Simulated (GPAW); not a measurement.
# GeW (Fm-3m) in GPAW: notebook

Runs on GeW. Level: PBE+U. Tasks: single point.

Program: GPAW 26.7.0. These are calculated values, not measurements. Logs are shortened: lines on timing, memory, paths and dates and some standing lists are left out, and cuts for length are marked. The log counts tension as positive stress, the text compression.

**1. The structure**

Symmetry: Fm-3m, No. 225, cubic system. Conventional cell: a = 5.155 Å, b = 5.155 Å, c = 5.155 Å, α = 90.00°, β = 90.00°, γ = 90.00°. Around Ge (site symmetry m-3m) lie 6 W at 2.58 Å. W (site symmetry m-3m) has 6 Ge at 2.58 Å as nearest neighbours.

The cell was built by a generator and needn't be a form met in nature.

**2. Single point, PBE+U**

Contents of run.py:

```python
from ase.dft.bandgap import bandgap
from ase.io import read, write
from ase.units import GPa
from gpaw import GPAW, PW

atoms = read('GeW.xyz')

calc = GPAW(mode=PW(600),
            xc='PBE',
            kpts={'size': (9, 9, 9), 'gamma': True},
            occupations={'name': 'fermi-dirac', 'width': 0.05},
            setups={'W': ':d,3.0'},
            nbands=19,
            convergence={'density': 1e-05, 'energy': 1e-05},
            maxiter=150,
            txt='gpaw.txt')
atoms.calc = calc
energy = atoms.get_potential_energy()
forces = atoms.get_forces()
stress = atoms.get_stress()
calc.write('gs.gpw')
write('result.traj', atoms)
print(f'Energy: {energy:.6f} eV')
print('Forces (eV/A):')
print(forces.round(4))
print('Stress (GPa):', (stress / GPa).round(3))
print('Fermi level:', round(calc.get_fermi_level(), 4), 'eV')
print(f'Gap: {bandgap(calc)[0]:.4f} eV, direct: {bandgap(calc, direct=True)[0]:.4f} eV')
```

Contents of GeW.xyz:

```xyz
2
Lattice="0.0000000000 2.5776100000 2.5776100000 2.5776100000 0.0000000000 2.5776100000 2.5776100000 2.5776100000 0.0000000000" Properties=species:S:1:pos:R:3 pbc="T T T"
Ge     2.5776100000      2.5776100000      2.5776100000
W      0.0000000000      0.0000000000      0.0000000000
```

Potentials or basis: GPAW PAW data sets (gpaw-data 1.2.1), pw.

Launch:

```
> OMP_NUM_THREADS=1 python run.py
```

gpaw.txt:

```text
__  _  _
 | _ |_)|_||  |
 |__||  | ||/\| - 26.7.0

Input parameters:
  mode=PW(ecut=600.0),
  convergence={'density': 1e-05, 'energy': 1e-05},
  kpts=MonkhorstPack(size=(9, 9, 9), gamma=True),
  maxiter=150,
  nbands=19,
  occupations=Occupations(name='fermi-dirac', width=0.05),
  setups={'W': ':d,3.0'},
  xc=XC(name='PBE')

Diagonalizing LCAO Hamiltonian
Converting LCAO to pw mode

               Ge

       W

Atoms  # Å, Bohr magnetons
|   | symbol |        x |        y |        z |    initial magnetic moments |
|---|--------|----------|----------|----------|-----------------------------|
| 0 |     Ge | 2.577610 | 2.577610 | 2.577610 | ( 0.0000,  0.0000,  0.0000) |
| 1 |      W | 0.000000 | 0.000000 | 0.000000 | ( 0.0000,  0.0000,  0.0000) |

Unit cell  # Å
| periodic |        x |        y |        z |  lengths |    angles |
|----------|----------|----------|----------|----------|-----------|
|      yes | 0.000000 | 2.577610 | 2.577610 | 3.645291 | 60.000000 |
|      yes | 2.577610 | 0.000000 | 2.577610 | 3.645291 | 60.000000 |
|      yes | 2.577610 | 2.577610 | 0.000000 | 3.645291 | 60.000000 |

Number of symmetries: 48
Symmetry operations  # r_c * U_cc + t_c -> r_c
|    | kind |            matrix            |
|----|------|------------------------------|
|  0 |  σ   |  1, 0, 0,  1, 0,-1,  1,-1, 0 |
|  1 |  C2  |  1, 0, 0,  1,-1, 0,  1, 0,-1 |
|  2 |  E   |  1, 0, 0,  0, 1, 0,  0, 0, 1 |
|  3 |  σ   |  1, 0, 0,  0, 0, 1,  0, 1, 0 |
|  4 |  C4  |  1, 0,-1,  1, 0, 0,  1,-1, 0 |
|  5 |  S6  |  1, 0,-1,  1,-1, 0,  1, 0, 0 |
|  6 |  σ   |  1, 0,-1,  0, 1,-1,  0, 0,-1 |
|  7 |  C3  |  1, 0,-1,  0, 0,-1,  0, 1,-1 |
|  8 |  S6  |  1,-1, 0,  1, 0, 0,  1, 0,-1 |
|  9 |  C4  |  1,-1, 0,  1, 0,-1,  1, 0, 0 |
| 10 |  C3  |  1,-1, 0,  0,-1, 1,  0,-1, 0 |
| 11 |  σ   |  1,-1, 0,  0,-1, 0,  0,-1, 1 |
| 12 |  σ   |  0, 1, 0,  1, 0, 0,  0, 0, 1 |
| 13 |  C4  |  0, 1, 0,  0, 1,-1, -1, 1, 0 |
| 14 |  C3  |  0, 1, 0,  0, 0, 1,  1, 0, 0 |
| 15 |  S6  |  0, 1, 0, -1, 1, 0,  0, 1,-1 |
| 16 |  C2  |  0, 1,-1,  1, 0,-1,  0, 0,-1 |
| 17 |  σ   |  0, 1,-1,  0, 1, 0, -1, 1, 0 |
| 18 |  S4  |  0, 1,-1,  0, 0,-1,  1, 0,-1 |
| 19 |  C4  |  0, 1,-1, -1, 1, 0,  0, 1, 0 |
| 20 |  C3  |  0, 0, 1,  1, 0, 0,  0, 1, 0 |
| 21 |  σ   |  0, 0, 1,  0, 1, 0,  1, 0, 0 |
| 22 |  S6  |  0, 0, 1,  0,-1, 1, -1, 0, 1 |
| 23 |  C4  |  0, 0, 1, -1, 0, 1,  0,-1, 1 |
| 24 |  S4  |  0, 0,-1,  1, 0,-1,  0, 1,-1 |
| 25 |  C3  |  0, 0,-1,  0, 1,-1,  1, 0,-1 |
| 26 |  C2  |  0, 0,-1,  0,-1, 0, -1, 0, 0 |
| 27 |  S6  |  0, 0,-1, -1, 0, 0,  0,-1, 0 |
| 28 |  S4  |  0,-1, 1,  1,-1, 0,  0,-1, 0 |
| 29 |  C4  |  0,-1, 1,  0, 0, 1, -1, 0, 1 |
| 30 |  C2  |  0,-1, 1,  0,-1, 0,  1,-1, 0 |
| 31 |  σ   |  0,-1, 1, -1, 0, 1,  0, 0, 1 |
| 32 |  C3  |  0,-1, 0,  1,-1, 0,  0,-1, 1 |
| 33 |  S6  |  0,-1, 0,  0, 0,-1, -1, 0, 0 |
| 34 |  S4  |  0,-1, 0,  0,-1, 1,  1,-1, 0 |
| 35 |  C2  |  0,-1, 0, -1, 0, 0,  0, 0,-1 |
| 36 |  C2  | -1, 1, 0,  0, 1, 0,  0, 1,-1 |
| 37 |  S6  | -1, 1, 0,  0, 1,-1,  0, 1, 0 |
| 38 |  S4  | -1, 1, 0, -1, 0, 1, -1, 0, 0 |
| 39 |  C3  | -1, 1, 0, -1, 0, 0, -1, 0, 1 |
| 40 |  S6  | -1, 0, 1,  0, 0, 1,  0,-1, 1 |
| 41 |  C2  | -1, 0, 1,  0,-1, 1,  0, 0, 1 |
| 42 |  C3  | -1, 0, 1, -1, 1, 0, -1, 0, 0 |
| 43 |  S4  | -1, 0, 1, -1, 0, 0, -1, 1, 0 |
| 44 |  C2  | -1, 0, 0,  0, 0,-1,  0,-1, 0 |
| 45 |  i   | -1, 0, 0,  0,-1, 0,  0, 0,-1 |
| 46 |  σ   | -1, 0, 0, -1, 1, 0, -1, 0, 1 |
| 47 |  C2  | -1, 0, 0, -1, 0, 1, -1, 1, 0 |

BZ-sampling:
  Number of BZ points: 729
  Number of IBZ points: 35

  Monkhorst-Pack size: [9, 9, 9]
  Monkhorst-Pack shift: [0, 0, 0]

K-points  # in reciprocal-cell coordinates
|     |                                coordinates |     weight |
|-----|--------------------------------------------|------------|
|   0 | (  0.00000000,   0.00000000,   0.00000000) | 0.00137174 |
|   1 | (  0.11111111,   0.11111111,   0.00000000) | 0.00823045 |
|   2 | (  0.11111111,   0.11111111,   0.11111111) | 0.01097394 |
|   3 | (  0.22222222,   0.11111111,   0.11111111) | 0.01646091 |
|   4 | (  0.22222222,   0.22222222,   0.00000000) | 0.00823045 |
|   5 | (  0.22222222,   0.22222222,   0.11111111) | 0.03292181 |
|   6 | (  0.22222222,   0.22222222,   0.22222222) | 0.01097394 |
|   7 | (  0.33333333,   0.22222222,   0.11111111) | 0.03292181 |
|   8 | (  0.33333333,   0.22222222,   0.22222222) | 0.03292181 |
|   9 | (  0.33333333,   0.33333333,  -0.33333333) | 0.01646091 |
| ... |                                            |            |
|  34 | (  0.44444444,   0.44444444,   0.44444444) | 0.01097394 |

Plane wave coefficients: 1158
Cutoff: 600.0 eV

Spin-components: 1 (collinear spins)
Bands:           19
Projectors:      11
Spin-degeneracy: 2
Datatype:        complex128

Parallelization:
  kpt:    1
  domain: 1
  band:   1

Density:
  Valence electrons: 18.0
  Components: 1
  Grid points: [21 21 21]
  Charge: 0.0  # |e|

Potential:
  Grid points: [21 21 21]

species:
  Ge:
    name:    Germanium
    Z:       32.0
    valence: 4
    core:    28
    charge:  0.0  # [|e|]
    compensation charges:
      type: gauss
      rc: 0.32  # [Å]
      lmax: 2
    cutoffs:
      filter: 1.77  # [Å]
      core: 3.42  # [Å]
    projectors
    | kind |    occ | energy [eV] | rcut [Å] |
    |------|--------|-------------|----------|
    |   4s |  2.000 |     -11.726 |    1.005 |
    |   4p |  2.000 |      -3.896 |    1.005 |
    |    s |        |      15.485 |    1.005 |
    |    p |        |      23.315 |    1.005 |
    |    d |        |       0.000 |    1.005 |

    Using partial waves for Ge as LCAO basis

  W:
    name:    Tungsten
    Z:       74.0
    valence: 14
    core:    60
    charge:  0.0  # [|e|]
    Hubbard: {U: 3.0,  # eV
              l: 2,
              scale: True}
    compensation charges:
      type: gauss
      rc: 0.40  # [Å]
      lmax: 2
    cutoffs:
      filter: 2.36  # [Å]
      core: 3.02  # [Å]
    projectors
    | kind |    occ | energy [eV] | rcut [Å] |
    |------|--------|-------------|----------|
    |   5s |  2.000 |     -78.830 |    1.344 |
    |   6s |  2.000 |      -5.697 |    1.344 |
    |   5p |  6.000 |     -43.233 |    1.355 |
    |   6p |  0.000 |      -1.367 |    1.355 |
    |   5d |  4.000 |      -4.494 |    1.228 |
    |    d |        |      22.717 |    1.228 |

    Using partial waves for W as LCAO basis

Reference energy: -495869.309508  # eV

eigensolver:
  PPCG
  Converge bands: occupied
  niter=2

density mixing:
  MSR1-Mixer
  Pratt-step length: 0.05
  Maximum mixing coefficient: 0.75
  Old densities: 10
  SVD Regularization: 0.005
  Good broyden scale: 1.0
  Trust region scale: 1.0
  Backstep threshold: 4.0
  History deletion threshold: 6.0
  Fourier metric: weight=20.0, sigma=0.015

occupation numbers:
  Fermi-Dirac:
    width: 0.0500  # eV

poisson solver:
  ecut: 4800.0  # eV

xc functional:
  name: PBE with 2 nearest neighbor stencil

convergence criteria:
- Maximum integral of absolute [dens]ity change: 1e-05 electrons / valence electron
- Maximum [total energy] change in last 3 cyles: 1e-05 eV / valence electron
- Maximum integral of absolute [eigenst]ate change: 4e-08 eV^2 / valence electron
maximum number of iterations: 150

SCF iterations
|iter     | |      energy | eigst |  dens |
|---------|-|-------------|-------|-------|
|iter:   1| |  -10.866252 | -0.04 |       |
|iter:   2| |  -10.795000 | -2.70 | -1.18 |
|iter:   3| |  -10.638515 | -1.89 | -1.22 |
|iter:   4| |  -10.661163 | -3.78 | -1.73 |
|iter:   5| |  -10.677919 | -3.98 | -1.97 |
|iter:   6| |  -10.679098 | -5.05 | -2.85 |
|iter:   7| |  -10.679571 | -5.64 | -3.24 |
|iter:   8| |  -10.679629 | -6.73 | -3.77 |
|iter:   9| |  -10.679632c| -7.55c| -4.58 |
|iter:  10| |  -10.679632c| -8.51c| -5.22c|

Converged in 10 steps
Energy contributions relative to reference atoms: (reference = -495869.309508)

Energy contributions:
  Kinetic:          18.033630
  Coulomb:         -16.089162
  Zero:             -0.047195
  External:          0.000000
  Xc:              -12.567440
  Entropy:          -0.018930
  Spinorbit:         0.000000
  ----------------------------
  Free energy:     -10.689097
  Extrapolated:    -10.679632

dipole moment: (-19.125615, -19.125615, -19.125615)  # |e|*Ang

Fermi level: 11.350
Eigenvalues  # (at kpt = [0.000, 0.000, 0.000])
| band index |      eig [eV] | occ [0-2] |
|------------|---------------|-----------|
|          0 |       -63.251 |     2.000 |
|        ... |               |           |
|          2 |       -27.691 |     2.000 |
|          3 |       -27.691 |     2.000 |
|          4 |        -1.109 |     2.000 |
|          5 |         9.792 |     2.000 |
|          6 |         9.792 |     2.000 |
|          7 |         9.792 |     2.000 |
[... 9 lines left out ...]
|         17 |        26.238 |     0.000 |
|         18 |        26.727 |     0.000 |

No gap
No difference between direct/indirect transitions

Forces  # eV/Ang
|        x |        y |        z |
|----------|----------|----------|
| -0.00000 | -0.00000 | -0.00000 |  # Ge   0
|  0.00000 |  0.00000 |  0.00000 |  # W    1

Stress tensor  # eV/Ang^3
|         x |         y |         z |
|-----------|-----------|-----------|
| -0.008151 | -0.000000 |  0.000000 |
| -0.000000 | -0.008151 |  0.000000 |
|  0.000000 |  0.000000 | -0.008151 |

# Writing to gs.gpw (mode='')
```

Run time: 19 s. Hardware: 1 thread of Arm Neoverse V1, shared host; peak memory 0.15 GiB.

What came out:

| Quantity | Value |
| --- | --- |
| Free energy | -10.6891 eV |
| Pressure | 1.3 GPa |
| Band gap on the k mesh | none (metal or under the smearing width) |

Levels at points of the mesh, in eV from the Fermi level:
```
           k point  band 5  band 6  band 7  band 8  band 9  band 10  band 11  band 12  band 13  band 14
(0.00, 0.00, 0.00)  -12.46   -1.56   -1.56   -1.56   -1.17    -1.17     2.31     2.31     2.31     7.46
```

Caveat: U without spin polarisation on a metal has little footing; the U is typed as a test and isn't derived for this compound.

**3. Single point, PBE+U**

Changes to run.py since step 2:

```diff
@@ -11,3 +11,3 @@
             occupations={'name': 'fermi-dirac', 'width': 0.05},
-            setups={'W': ':d,3.0'},
+            setups={'W': ':d,4.0'},
             nbands=19,
```

GeW.xyz is that of step 2.

Potentials or basis: GPAW PAW data sets (gpaw-data 1.2.1), pw.

Launch:

```
> OMP_NUM_THREADS=1 python run.py
```

Run time: 20 s. Hardware: 1 thread of Arm Neoverse V1, shared host; peak memory 0.15 GiB.

Results (log left out):

| Item | Value |
| --- | --- |
| Free energy | -9.4858 eV |
| Pressure | 1.7 GPa |
| Band gap on the k mesh | none (metal or under the smearing width) |

Levels at points of the mesh, in eV from the Fermi level:
| k point | band 7 | band 8 | band 9 | band 10 | band 11 | band 12 |
| --- | --- | --- | --- | --- | --- | --- |
| (0.00, 0.00, 0.00) | -1.53 | -1.53 | -1.36 | -1.36 | 2.22 | 2.22 |

Caveat: U without spin polarisation on a metal has little footing; the U is typed as a test and isn't derived for this compound. The run has no spin-orbit coupling, so splittings on W are missing.

**4. Single point, PBE+U**

Changes to run.py since step 3:

```diff
@@ -11,3 +11,3 @@
             occupations={'name': 'fermi-dirac', 'width': 0.05},
-            setups={'W': ':d,4.0'},
+            setups={'W': ':d,5.0'},
             nbands=19,
```

GeW.xyz is that of step 3.

Launch:

```
> OMP_NUM_THREADS=1 python run.py
```

Run time: 21 s. Hardware: 1 thread of Arm Neoverse V1, shared host; peak memory 0.15 GiB.

It converged, with:

* Free energy: -8.2951 eV
* Pressure: 2.2 GPa
* Band gap on the k mesh: none (metal or under the smearing width)

Levels at points of the mesh, in eV from the Fermi level:
| k point | band 6 | band 7 | band 8 | band 9 | band 10 | band 11 | band 12 | band 13 |
| --- | --- | --- | --- | --- | --- | --- | --- | --- |
| (0.00, 0.00, 0.00) | -1.63 | -1.63 | -1.49 | -1.49 | -1.49 | 2.11 | 2.11 | 2.11 |

Caveat: U without spin polarisation on a metal has little footing; the U is typed as a test and isn't derived for this compound.

**5. Single point, PBE+U**

Changes to run.py since step 4:

```diff
@@ -11,3 +11,3 @@
             occupations={'name': 'fermi-dirac', 'width': 0.05},
-            setups={'W': ':d,5.0'},
+            setups={'W': ':d,6.0'},
             nbands=19,
```

GeW.xyz is that of step 4.

Launch:

```
> OMP_NUM_THREADS=1 python run.py
```

It took 30 s on 1 thread of Arm Neoverse V1, shared host; peak memory 0.15 GiB.

Results (log left out):

| Quantity | Value |
| --- | --- |
| Free energy | -7.1600 eV |
| Pressure | 7.0 GPa |
| Band gap on the k mesh | none (metal or under the smearing width) |

Levels at points of the mesh, in eV from the Fermi level:
```tsv
k point	band 5	band 6	band 7	band 8	band 9	band 10	band 11	band 12	band 13	band 14
(0.00, 0.00, 0.00)	-12.86	-2.55	-2.55	-1.15	-1.15	-1.15	1.93	1.93	1.93	7.06
```

Caveat: U without spin polarisation on a metal has little footing; the U is typed as a test and isn't derived for this compound.

**6. Single point, PBE+U**

Changes to run.py since step 5:

```diff
@@ -11,3 +11,3 @@
             occupations={'name': 'fermi-dirac', 'width': 0.05},
-            setups={'W': ':d,6.0'},
+            setups={'W': ':d,8.0'},
             nbands=19,
```

GeW.xyz is that of step 5.

Potentials or basis: GPAW PAW data sets (gpaw-data 1.2.1), pw.

Launch:

```
> OMP_NUM_THREADS=1 python run.py
```

It took 43 s on 1 thread of Arm Neoverse V1, shared host; peak memory 0.15 GiB.

The run converged. Its results:

```yaml
Free_energy: -5.6193 eV
Pressure: 35.1 GPa
Band_gap_on_the_k_mesh: none (metal or under the smearing width)
```

Levels at points of the mesh, in eV from the Fermi level:
```tsv
k point	band 6	band 7	band 8	band 9	band 10	band 11	band 12	band 13
(0.00, 0.00, 0.00)	-5.14	-5.14	0.26	0.26	0.26	1.71	1.71	1.71
```

Caveat: the pressure on the cell as given is tens of GPa; U without spin polarisation on a metal has little footing; the U is typed as a test and isn't derived for this compound. Spin-orbit coupling is left out, which matters for the levels of W.

**7. Summary**

| U | gap on the mesh (eV) | pressure (GPa) |
| --- | --- | --- |
| W d U = 3 eV | none | 1.3 |
| W d U = 4 eV | none | 1.7 |
| W d U = 5 eV | none | 2.2 |
| W d U = 6 eV | none | 7.0 |
| W d U = 8 eV | none | 35.1 |

Alike in all rows: task single point; level PBE+U; potentials or basis GPAW PAW data sets (gpaw-data 1.2.1), pw; no spin polarisation; cell as given; k mesh 9 × 9 × 9; cutoff (eV) 600; smearing fermi-dirac 0.05 eV.

Every run on the cell as given and a fine mesh finds a metal.

Caveats: U without spin polarisation on a metal has little footing; the U is typed as a test and isn't derived for this compound; the pressure on the cell as given is tens of GPa (some runs).

Absolute energies hang on the potentials; compare differences alone.
